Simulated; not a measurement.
# LaSiO: one candidate of a structure search, part 3 of 3

The task: take a trial cell of LaSiO to zero force and stress.

DFT PBE, scalar-relativistic, plane waves, PAW. Earlier steps stand in the parts before.

## 4. Final relaxation

The end of the coarse run is made exact in the group found at a tolerance of 0.06 Å and reduced to its primitive cell.

input.yaml reads:

```yaml
crystal:
  lattice:
    - [3.8580492945, 0.0, 0.0]
    - [-1.9290246472, 3.3411686981, 0.0]
    - [0.0, 0.0, 4.2208017989]
  atoms:
    - { symbol: La, position: [0.0, 0.0, 0.5] }
    - { symbol: Si, position: [0.6666666667, 0.3333333333, 0.0] }
    - { symbol: O, position: [0.3333333333, 0.6666666667, 0.0] }
basis:
  ecutwfc: 420
kpoints:
  mp_grid: { grid: [12, 12, 12] }
hamiltonian:
  xc: pbe
scf:
  occupations: { method: gaussian, width: 0.1 }
output:
  forces: true
  stress: true
  eigenvalues: true
  write_density: true
  write_potential: true
  elf: true
  volumetric_format: npy
relax:
  adjacent_minimum: "off"
  f_tol: 0.01
  max_steps: 80
  cell: { stress_tol: 0.05 }
```

On the command line:

```bash
dft run input.yaml --threads 1 --pin off --max-ram 2560MiB --backend cpu --events-out ev --progress --plain --runs-dir out
```

Standard output, shortened:

```text
Warning: RAYON_NUM_THREADS=1 ignored (pool sized by the plan → 1); use --threads N
[...]
Pseudopotentials: kind: paw
Pseudopotential: La, paw, valence charge 11, recommended cutoff 420 eV (normal), La.paw
Pseudopotential: Si, paw, valence charge 4, recommended cutoff 420 eV (normal), Si.paw
Pseudopotential: O, paw, valence charge 6, recommended cutoff 420 eV (normal), O.paw
Functional definition: PBE
[...]
Crystal: 3 atoms, lattice volume = 54.408 Å³
[...]
  cell:  # Å, volume = 54.3671 Å³
    - [3.8694476756062697, -2.8952686377031925e-11, -2.621199209744554e-19]
    - [-1.9347238377780611, 3.3510399857041535, 1.310599604855294e-19]
    - [-2.867657071028095e-19, 2.860358506857885e-34, 4.192833951552071]
  atoms:
    - { symbol: La, position: [-1.2638915260041235e-34, 9.222784568644854e-34, 0.49999999999999994] }
    - { symbol: Si, position: [0.6666666666666667, 0.33333333333333326, -4.634268928681786e-34] }
    - { symbol: O, position: [0.33333333333333326, 0.6666666666666665, 2.746323926507674e-34] }
```

Run time: 2.1 min. Hardware: 1 thread of Intel Xeon at 2.50GHz (Skylake/Cascade Lake), shared host; peak memory 0.48 GiB.

Relaxation path:

```
step  energy from step 1 (eV/cell)  largest force component (eV/Å)  pressure (GPa)  volume (Å³)
   1                        0.0000                          0.0000           -0.11        54.41
   2                       -0.0007                          0.0000            0.30        54.16
   3                       -0.0006                          0.0000           -0.01        54.37
   4                       -0.0005                          0.0000           -0.01        54.37
```

Step 1 is the start. Step 4 repeats the geometry before it on a plane-wave basis chosen anew for that cell, so its energy need not be comparable with the rows above.

|  | before | after | change |
| --- | --- | --- | --- |
| a (Å) | 3.858 | 3.869 | +0.3 % |
| b (Å) | 3.858 | 3.869 | +0.3 % |
| c (Å) | 4.221 | 4.193 | -0.7 % |
| volume (Å³/atom) | 18.14 | 18.12 | -0.1 % |
| shortest distance (Å) | 2.227 | 2.234 | +0.3 % |
| space group (0.01 Å) | P-6m2 | P-6m2 | same |

Forces and stress were held to the start's 12 operations: a distortion of lower symmetry was not tested.

Density in a lattice plane of the grid's cell (edges 3.87 and 3.87 Å, at 0.000 of the third edge), which holds Si and O.

Ten even steps from ' ' (0.05 e/Å³) to '@' (7.35 e/Å³):
```
                                                
                    ....                        
                ....::::....                    
            ..::--====--::..                    
          ..::++######++::..                    
        ..--++%%@@@@##++::..                    
      ..::==##@@@@%%**--..                      
      ..--++##%%%%**==::                        
      ..::==++++==--..                          
      ....::::::....                            
        ........                                
                                                
                                                
                                                
                                                
                                                
                                                
                                                
                                                
                                                
```
Columns run along the first of these edges and rows up along the second, over one cell in 24 and 20 even steps from the bottom left corner. Atoms in the plane (fractional): Si at (0.67, 0.33), O at (0.33, 0.67).

ELF in the same plane.

Ten even steps from '0' (0.15) to '9' (0.80):
```
000000012344443210000000
000000245788765310000000
000013589999986420000111
100146999999997420001221
101479997779997410123332
113689963469985211345542
225899733589974223566653
236899756899743346676653
347999999997434556666654
346899999864345544444554
335789987533454333334554
223566543234543345434554
211222211345533677434553
100000012465434675345653
100000124665433433456642
100001246665433334666542
000012346666544456665421
000112345555555555543211
000111233344444433322111
000001111223332211110000
```
Columns run along the first of these edges and rows up along the second, over one cell in 24 and 20 even steps from the bottom left corner. Atoms in the plane (fractional): Si at (0.67, 0.33), O at (0.33, 0.67).

Both are smooth fields of the valence electrons: close to the nuclei they are not physical.

The highest ELF values outside the cores: 0.95 beside Si, off the lines to its neighbours, 1.0 Å from Si; 0.85 in the shell around O, 0.6 Å from O.

## 5. Results

What follows sums up all 3 parts. Changes of volume or cell count from the first structure of part 1.

```
                                                              quantity                                                                       value
                                symmetry at the end (tolerance 0.05 Å)                                                 space group P-6m2 (No. 187)
                                                     conventional cell  a = 3.869 Å, b = 3.869 Å, c = 4.193 Å, α = 90.00°, β = 90.00°, γ = 120.00°
                                                                volume                                                               18.12 Å³/atom
energy over the elements (uncorrected; H, N, O, F and Cl as molecules)                                                               -0.89 eV/atom
                                                       gap on the mesh                                                                none (metal)
```

In words: The space group P-6m2 (No. 187) is kept, and the volume per atom grows by 7.6 % from the first guess. A negative formation energy is needed for stability but isn't enough; other structures and compounds were not set against it here. No finished test with a distortion of lower symmetry is shown, so the end may be a saddle point. Spin-orbit coupling is left out for La. Spin polarisation is off in the runs that give these values; a magnetic solution could lie lower.
